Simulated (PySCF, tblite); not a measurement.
# C5H14GeSi: geometry, infrared bands and NMR shifts

What infrared bands and NMR shifts should C5H14GeSi (`C[SiH2][C@@H]1C[CH2][Ge@@H]1[CH3]`) show?

The runs use tblite 0.8.0 and PySCF 2.14.0, with density-fitted response routines of our own; the level of theory stands in each step. All values are computed, except where a source is named. Atoms count from 0, in the outputs and in this text.

## (1) Starting geometry

21 atoms, charge 0, multiplicity 1; geometry from: force field or distance geometry start.

Bonds of the start (Å): C0–Si1 1.88, Si1–C2 1.86, C2–C3 1.53, C3–C4 1.50, C4–Ge5 1.93, Ge5–C6 1.92, Ge5–C2 1.88, C0–H7 1.12, C0–H8 1.11, C0–H9 1.12, Si1–H10 1.47, Si1–H11 1.45, C2–H12 1.13, C3–H13 1.10, C3–H14 1.11, C4–H15 1.10, C4–H16 1.10, Ge5–H17 1.54, C6–H18 1.10, C6–H19 1.13, C6–H20 1.12.

## (2) Geometry optimisation with GFN2-xTB

The job: settings as JSON, then the geometry in Å.

```
{"job": {"kind": "relax", "xc": "GFN2-xTB", "basis": "xTB"}, "charge": 0, "multiplicity": 1}
C     -2.671700    -1.370500    -0.159500
Si    -1.392100    -0.176500    -0.838400
C     -0.395800     0.425800     0.612500
C      0.002400     1.898000     0.474400
C      1.419400     1.638800     0.046700
Ge     1.387400    -0.128700     0.809300
C      2.128900    -1.435400    -0.382400
H     -2.695700    -1.205800     0.944500
H     -2.326800    -2.388400    -0.423100
H     -3.677000    -1.146600    -0.599500
H     -2.153200     0.980900    -1.339100
H     -0.596100    -0.770600    -1.899000
H     -1.004800     0.318600     1.557500
H     -0.599800     2.472000    -0.246700
H     -0.008700     2.397800     1.470800
H      1.490400     1.590600    -1.050600
H      2.167200     2.270400     0.556800
H      1.859300    -0.259400     2.269800
H      1.849700    -1.304400    -1.438500
H      3.246000    -1.306600    -0.343300
H      1.962200    -2.482900    -0.022800
```

Run with:

```sh
$ OMP_NUM_THREADS=1 python probes_run.py task.json out
```

This one command runs all jobs of the session in turn.

The log of the run:

```text
step      E/eV     max force
  0    -582.68212    3.599
  1    -583.01877    1.103
  2    -583.13468    0.973
  3    -583.23013    0.724
  4    -583.30423    0.503
  5    -583.34786    0.381
  6    -583.37197    0.362
  7    -583.38820    0.291
  8    -583.40143    0.328
  9    -583.41305    0.270
 10    -583.42111    0.167
 11    -583.42677    0.139
 12    -583.43099    0.131
 13    -583.43449    0.122
 14    -583.43758    0.110
 15    -583.44021    0.111
 16    -583.44258    0.118
 17    -583.44497    0.109
 18    -583.44741    0.123
 19    -583.44969    0.140
 20    -583.45165    0.131
 21    -583.45333    0.096
 22    -583.45490    0.097
 23    -583.45640    0.093
 24    -583.45769    0.112
 25    -583.45864    0.096
 26    -583.45930    0.064
 27    -583.45983    0.054
 28    -583.46039    0.073
 29    -583.46107    0.090
 30    -583.46185    0.098
 31    -583.46272    0.097
 32    -583.46358    0.089
 33    -583.46437    0.074
 34    -583.46514    0.067
 35    -583.46593    0.077
 36    -583.46674    0.093
 37    -583.46751    0.087
 38    -583.46823    0.059
 39    -583.46895    0.068
 40    -583.46973    0.068
 41    -583.47060    0.094
 42    -583.47152    0.083
 43    -583.47252    0.084
 44    -583.47370    0.108
 45    -583.47500    0.088
 46    -583.47613    0.075
 47    -583.47701    0.061
 48    -583.47784    0.078
 49    -583.47879    0.091
 50    -583.47991    0.084
 51    -583.48108    0.078
 52    -583.48227    0.082
 53    -583.48365    0.099
 54    -583.48519    0.119
 55    -583.48689    0.161
 56    -583.48877    0.111
 57    -583.49126    0.095
 58    -583.49322    0.121
 59    -583.49524    0.134
 60    -583.49744    0.098
 61    -583.49952    0.134
 62    -583.50250    0.152
 63    -583.50586    0.186
 64    -583.50890    0.127
 65    -583.51026    0.119
 66    -583.51255    0.177
 67    -583.51492    0.225
 68    -583.51881    0.217
 69    -583.52163    0.115
 70    -583.52361    0.092
 71    -583.52505    0.127
 72    -583.52659    0.126
 73    -583.52786    0.077
 74    -583.52920    0.070
 75    -583.53004    0.087
 76    -583.53176    0.089
 77    -583.53295    0.069
 78    -583.53373    0.058
 79    -583.53413    0.058
 80    -583.53450    0.048
 81    -583.53486    0.049
 82    -583.53518    0.047
 83    -583.53547    0.050
 84    -583.53579    0.051
 85    -583.53617    0.052
 86    -583.53657    0.047
 87    -583.53699    0.051
 88    -583.53742    0.041
 89    -583.53783    0.039
 90    -583.53818    0.039
 91    -583.53848    0.038
 92    -583.53876    0.041
 93    -583.53901    0.028
 94    -583.53921    0.042
 95    -583.53939    0.043
 96    -583.53961    0.045
 97    -583.53996    0.052
 98    -583.54031    0.046
 99    -583.54065    0.037
100    -583.54092    0.037
101    -583.54121    0.042
102    -583.54151    0.044
103    -583.54181    0.039
104    -583.54210    0.034
105    -583.54241    0.040
106    -583.54277    0.051
107    -583.54325    0.059
108    -583.54378    0.059
109    -583.54418    0.043
110    -583.54437    0.033
111    -583.54450    0.028
112    -583.54461    0.025
113    -583.54478    0.031
114    -583.54499    0.033
115    -583.54521    0.040
116    -583.54540    0.041
117    -583.54556    0.036
118    -583.54572    0.037
119    -583.54587    0.032
120    -583.54600    0.024
121    -583.54611    0.026
122    -583.54624    0.026
123    -583.54640    0.027
124    -583.54658    0.026
125    -583.54673    0.023
126    -583.54686    0.026
127    -583.54699    0.029
128    -583.54713    0.029
129    -583.54730    0.029
130    -583.54747    0.028
131    -583.54764    0.033
132    -583.54780    0.029
133    -583.54793    0.024
134    -583.54803    0.021
135    -583.54812    0.019
136    -583.54822    0.022
137    -583.54833    0.026
138    -583.54843    0.027
139    -583.54850    0.020
140    -583.54855    0.017
141    -583.54859    0.013
142    -583.54864    0.011
143    -583.54866    0.011
144    -583.54870    0.013
145    -583.54874    0.013
146    -583.54879    0.015
147    -583.54884    0.015
148    -583.54890    0.015
149    -583.54897    0.016
150    -583.54903    0.020
151    -583.54910    0.020
152    -583.54916    0.017
153    -583.54923    0.016
154    -583.54930    0.019
155    -583.54937    0.020
156    -583.54941    0.014
157    -583.54944    0.008
```

Hardware: 1 thread of Arm Neoverse N1, shared host.

The steps of the relaxation: (not every step is listed)

```tsv
step	energy from step 0 (eV)	largest force (eV/Å)
0	0.0000	3.5986
1	-0.3366	1.1025
2	-0.4526	0.9727
3	-0.5480	0.7236
4	-0.6221	0.5033
5	-0.6657	0.3811
6	-0.6898	0.3618
7	-0.7061	0.2910
8	-0.7193	0.3279
22	-0.7728	0.0972
36	-0.7846	0.0934
50	-0.7978	0.0842
64	-0.8268	0.1268
78	-0.8516	0.0577
92	-0.8566	0.0412
106	-0.8606	0.0506
120	-0.8639	0.0237
134	-0.8659	0.0207
148	-0.8668	0.0153
152	-0.8670	0.0167
153	-0.8671	0.0164
154	-0.8672	0.0192
155	-0.8672	0.0204
156	-0.8673	0.0138
157	-0.8673	0.0079
```

Distances of close pairs at the start and the end, largest changes first:

```tsv
bond	before (Å)	after (Å)	change (Å)
C2–Ge5	1.878	2.011	+0.133
Ge5–C6	1.918	1.988	+0.070
C4–Ge5	1.925	1.995	+0.070
C6–H19	1.125	1.086	-0.039
C2–H12	1.129	1.090	-0.039
C0–H9	1.120	1.085	-0.035
C3–C4	1.503	1.538	+0.035
C6–H20	1.120	1.086	-0.034
```

The next job starts from the end point, and lists it.

## (3) Infrared spectrum with GFN2-xTB

The job: settings as JSON, then the geometry in Å.

```
{"job": {"kind": "ir", "xc": "GFN2-xTB", "basis": "xTB"}, "charge": 0, "multiplicity": 1}
C     -2.217955    -1.627900    -0.334098
Si    -1.593877     0.126500    -0.697791
C     -0.514401     0.696556     0.748693
C      0.133102     2.078934     0.524081
C      1.526974     1.702407    -0.004731
Ge     1.322394    -0.121630     0.777444
C      1.793816    -1.724338    -0.300043
H     -2.876053    -1.639606     0.529314
H     -1.396108    -2.308250    -0.129074
H     -2.775657    -2.023580    -1.176273
H     -2.727918     1.050993    -0.860757
H     -0.830096     0.122922    -1.957376
H     -1.087187     0.650565     1.675395
H     -0.431327     2.721634    -0.153906
H      0.231119     2.602870     1.476536
H      1.534568     1.667411    -1.093497
H      2.318066     2.376577     0.315482
H      1.925668    -0.255857     2.177954
H      1.323969    -1.665071    -1.276658
H      2.870044    -1.781308    -0.433853
H      1.461938    -2.632885     0.192688
```

The log of the run:

```text
mode    cm-1     km/mol
  1      62.1      0.07
  2      75.3      0.27
  3      94.5      0.08
  4     113.9      0.48
  5     124.1      1.06
  6     127.3      0.25
  7     150.4      1.60
  8     208.9      1.79
  9     266.5      1.40
 10     396.0      5.61
 11     446.4     37.09
 12     504.0     10.38
 13     542.8     61.18
 14     556.6     22.57
 15     578.6     56.13
 16     605.8     89.58
 17     674.3     96.55
 18     675.6    169.17
 19     710.9     20.59
 20     755.6     91.19
 21     758.2     93.89
 22     781.0     18.04
 23     799.3     88.12
 24     808.0    285.98
 25     822.1     83.50
 26     841.6    198.02
 27     921.4     51.70
 28     972.9     24.88
 29    1011.7     18.93
 30    1049.1     14.67
 31    1072.5      3.71
 32    1147.6      3.21
 33    1213.7      6.50
 34    1224.5     11.23
 35    1291.8      1.55
 36    1302.3      2.84
 37    1372.2      9.30
 38    1451.2      1.11
 39    1455.5      0.87
 40    1458.9      0.41
 41    1489.1      0.04
 42    1494.8      0.10
 43    1503.2      0.33
 44    1793.1    581.88
 45    2166.1    421.46
 46    2186.4    267.38
 47    2942.2     36.24
 48    2951.4     44.57
 49    2971.8     60.96
 50    2978.5     80.22
 51    2995.7     57.76
 52    3022.6     14.33
 53    3026.2     26.23
 54    3032.5     48.80
 55    3032.6     11.23
 56    3041.7     28.18
 57    3051.8     28.93
```

Hardware: 1 thread of Arm Neoverse N1, shared host.

The strongest bands and the atoms that carry them (share of the mass-weighted mode):

```tsv
cm⁻¹	km/mol	atoms
674	96.5	H10 28 %, H11 15 %, C0 12 %, H9 12 %
676	169.2	C2 17 %, H17 16 %, H11 15 %, H15 14 %
758	93.9	C0 34 %, Si1 27 %
808	286.0	H18 27 %, H20 13 %, H17 13 %, C6 12 %
842	198.0	H9 33 %, C0 13 %, H8 13 %, Si1 11 %
1793	581.9	H17 98 %
2166	421.5	H11 80 %, H10 16 %
2186	267.4	H10 81 %, H11 16 %
```

## (4) Nuclear shieldings: PBE0/pcSseg-1

Settings changed since step 3:

```diff
@@ -1,2 +1,2 @@
-{"job": {"kind": "ir", "xc": "GFN2-xTB", "basis": "xTB"}, "charge": 0, "multiplicity": 1}
+{"job": {"kind": "nmr", "xc": "PBE0", "basis": "pcSseg-1"}, "charge": 0, "multiplicity": 1}
 C     -2.217955    -1.627900    -0.334098
```

Level: GIAO PBE0/pcSseg-1 NMR shielding, non-relativistic, gas phase.

The log of the run:

```text
coarse grid: 74336 points
cycle   1  E = -2564.4410957030  dE = -2.839e-01  |g| = 9.984e-01  |ddm| = 4.087e+00
cycle   2  E = -2564.3713703435  dE =  6.973e-02  |g| = 1.105e+00  |ddm| = 1.304e+00
cycle   3  E = -2564.5559890867  dE = -1.846e-01  |g| = 1.169e-01  |ddm| = 8.653e-01
cycle   4  E = -2564.5585338062  dE = -2.545e-03  |g| = 5.901e-02  |ddm| = 1.602e-01
cycle   5  E = -2564.5594375590  dE = -9.038e-04  |g| = 6.325e-03  |ddm| = 6.007e-02
cycle   6  E = -2564.5594475768  dE = -1.002e-05  |g| = 1.938e-03  |ddm| = 9.275e-03
cycle   7  E = -2564.5594485735  dE = -9.967e-07  |g| = 5.184e-04  |ddm| = 2.682e-03
final grid: 156216 points
cycle   8  E = -2564.5594772585  dE = -6.331e-08  |g| = 6.504e-04  |ddm| = 2.671e-03
cycle   9  E = -2564.5594771839  dE =  7.463e-08  |g| = 8.426e-04  |ddm| = 1.408e-03
cycle  10  E = -2564.5594773675  dE = -1.836e-07  |g| = 5.324e-05  |ddm| = 8.191e-04
cycle  11  E = -2564.5594773682  dE = -6.871e-10  |g| = 1.169e-05  |ddm| = 5.988e-05
converged SCF energy = -2564.5594773682

GIAO shielding tensors (ppm)
atom      isotropic    diamagn.    paramagn.     s11        s22        s33       span
  0 C      192.895     253.494     -60.600    188.376    190.983    199.325     10.949
  1 Si     390.730     881.109    -490.380    347.672    383.138    441.379     93.707
  2 C      165.187     254.002     -88.815    127.576    172.266    195.718     68.143
  3 C      160.572     249.778     -89.206    139.655    167.154    174.907     35.252
  4 C      165.214     252.603     -87.389    132.697    171.773    191.170     58.473
  5 Ge    1358.015    2756.234   -1398.219   1239.292   1406.200   1428.553    189.261
  6 C      187.553     252.215     -64.662    179.626    188.856    194.178     14.552
  7 H       31.648      30.432       1.216     27.096     28.891     38.958     11.862
  8 H       31.815      33.350      -1.534     26.011     31.735     37.701     11.690
  9 H       31.648      28.966       2.682     26.965     27.775     40.204     13.239
 10 H       27.403      30.103      -2.700     23.616     25.398     33.196      9.580
 11 H       27.269      31.196      -3.927     24.191     26.820     30.797      6.606
 12 H       30.051      33.687      -3.636     25.608     28.045     36.500     10.892
 13 H       29.822      31.088      -1.266     24.734     27.744     36.987     12.253
 14 H       29.123      31.621      -2.498     25.080     27.019     35.269     10.190
 15 H       29.725      31.826      -2.101     27.076     27.170     34.930      7.854
 16 H       30.031      30.656      -0.625     25.303     26.569     38.220     12.918
 17 H       26.275      30.119      -3.843     20.032     21.778     37.016     16.983
 18 H       30.918      32.450      -1.532     25.680     30.090     36.983     11.303
 19 H       31.302      28.741       2.561     26.096     27.832     39.978     13.881
 20 H       31.307      30.562       0.745     26.690     28.052     39.178     12.489
```

Wall time 91 s (1 thread of Arm Neoverse N1, shared host); peak memory 0.94 GiB.

Shifts follow as δ = σ(reference) − σ, with reference shieldings (ppm) from runs at the same level and on the same kind of geometry: ¹H TMS 31.72, ¹³C TMS 186.9, ²⁹Si TMS 349.2, ⁷³Ge GeMe4 1331. The references are single molecules in the gas phase. Atoms listed in one row are averaged.

```tsv
atoms	environment	σ (ppm)	δ (ppm)
C3	sp3 CH2 in a ring	160.6	26.4
C2	sp3 CH bonded to Ge and Si	165.2	21.7
C4	sp3 CH2 bonded to Ge	165.2	21.7
C6	methyl carbon bonded to Ge	187.6	-0.6
C0	methyl carbon bonded to Si	192.9	-6.0
H17	hydrogen on a germanium bonded to 3 C, in a 4-membered ring	26.28	5.44
H11	hydrogen on a silicon bonded to 2 C	27.27	4.45
H10	hydrogen on a silicon bonded to 2 C	27.40	4.31
H14	hydrogen on an sp3 CH2 in a ring	29.12	2.59
H15	hydrogen on an sp3 CH2 bonded to Ge	29.73	1.99
H13	hydrogen on an sp3 CH2 in a ring	29.82	1.90
H16	hydrogen on an sp3 CH2 bonded to Ge	30.03	1.69
H12	hydrogen on an sp3 CH bonded to Ge and Si	30.05	1.67
H18, H19, H20	hydrogen on a methyl carbon bonded to Ge	31.18	0.54
H7, H8, H9	hydrogen on a methyl carbon bonded to Si	31.70	0.01
Si1	silicon bonded to 2 C, 2 H	390.7	-41.6
Ge5	germanium bonded to 3 C, H, in a 4-membered ring	1358	-27
```

Charges from the same density, by scheme (e):

```tsv
atoms	Mulliken	IAO	Hirshfeld	ESP fit
C0	-0.63	-0.71	-0.22	-0.73
Si1	0.66	0.76	0.33	0.69
C2	-0.75	-0.61	-0.19	-0.49
C3	-0.14	-0.24	-0.08	0.04
C4	-0.44	-0.51	-0.16	-0.45
Ge5	0.54	0.74	0.37	0.61
C6	-0.56	-0.67	-0.20	-0.75
```

Mayer bond orders: C0–Si1 0.95, Si1–C2 0.87, C2–C3 0.96, C3–C4 0.99, C4–Ge5 0.97, Ge5–C6 0.99, Ge5–C2 0.93.

Ring of atoms C2, C3, C4, Ge5: NICS(0) -0.7, NICS(1) -0.7, NICS(1)zz 5.3 ppm (means of both faces).

## (5) Summary of results

```
                                                              quantity                                                           value
                             strongest single infrared mode (GFN2-xTB)                                           1793 cm⁻¹, 582 km/mol
                                          zero-point energy (GFN2-xTB)                                                  104.5 kcal/mol
                                ¹³C shifts against TMS (PBE0/pcSseg-1)                                26.4, 21.7, 21.7, -0.6, -6.0 ppm
¹H shifts against TMS (PBE0/pcSseg-1, means over atoms taken as alike)  5.44, 4.45, 4.31, 2.59, 1.99, 1.90, 1.69, 1.67, 0.54, 0.01 ppm
                               ²⁹Si shifts against TMS (PBE0/pcSseg-1)                                                       -41.6 ppm
                             ⁷³Ge shifts against GeMe4 (PBE0/pcSseg-1)                                                         -27 ppm
```

**Reading.** Relaxing lowered the energy by 0.867 eV in 157 steps; the close pair that moved most is C2–Ge5, from 1.878 to 2.011 Å. All 57 modes are real, so the xTB geometry is a minimum. The strongest single mode, at 1793 cm⁻¹, moves mainly H17. GFN2-xTB is a fitted tight-binding method: band positions and strengths are rough. Its intensities can rank the bands wrongly. At PBE0/pcSseg-1: The widest tensor belongs to Ge5: span 189 ppm, with a paramagnetic part of -1398 ppm. Spin-orbit coupling is left out, which matters for shieldings and couplings at and beside the heavy atoms.
